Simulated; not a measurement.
# TaCo: the cost of one run

Computed with an electronic-structure code (DFT PBE, scalar-relativistic, plane waves, PAW, unless a step's input says otherwise).

## Step 1: Starting point

The structure is cubic, space group F-43m (No. 216). Conventional cell: a = 4.965 Å, b = 4.965 Å, c = 4.965 Å, α = 90.00°, β = 90.00°, γ = 90.00°. Ta (site symmetry -43m) is surrounded by 4 Co at 2.15 Å. Around Co (site symmetry -43m) lie 4 Ta at 2.15 Å.

Structure file:

```
Ta Co
1.0
     0.00000    2.48265    2.48265
     2.48265    0.00000    2.48265
     2.48265    2.48265    0.00000
Ta Co
1 1
Cartesian
  0.0000 0.0000 0.0000
  3.7240 3.7240 3.7240
```

A structure generator made this guess: species swapped into a database cell of CdTe (F-43m, No. 216), with Ta on the Cd sites and Co on the Te sites. Its size is a rough estimate.

## Step 2: The guess as it stands, on a coarse mesh

Contents of input.yaml:

```yaml
crystal:
  lattice:
    - [0.0, 2.48265251, 2.48265251]
    - [2.48265251, 0.0, 2.48265251]
    - [2.48265251, 2.48265251, 0.0]
  atoms:
    - { symbol: Ta, position: [0.0, 0.0, 0.0] }
    - { symbol: Co, position: [0.75, 0.75, 0.75], spin: 3.0 }
basis:
  ecutwfc: 420
kpoints:
  mp_grid: { grid: [6, 6, 6] }
hamiltonian:
  xc: pbe
scf:
  occupations: { method: gaussian, width: 0.1 }
  lower_state_search: "off"
output:
  forces: true
  stress: true
  eigenvalues: true
  populations: true
magnetization:
  spin_polarized: true
```

Started as:

```sh
> dft run input.yaml --threads 1 --pin off --max-ram 2560MiB --backend cpu --events-out ev --progress --plain --runs-dir out
```

**Question.** How long does this run take on 1 thread of Intel Xeon 6975P-C (Granite Rapids), shared host, and how much memory does it need?

About 2.2 s, with a peak of 0.33 GiB.
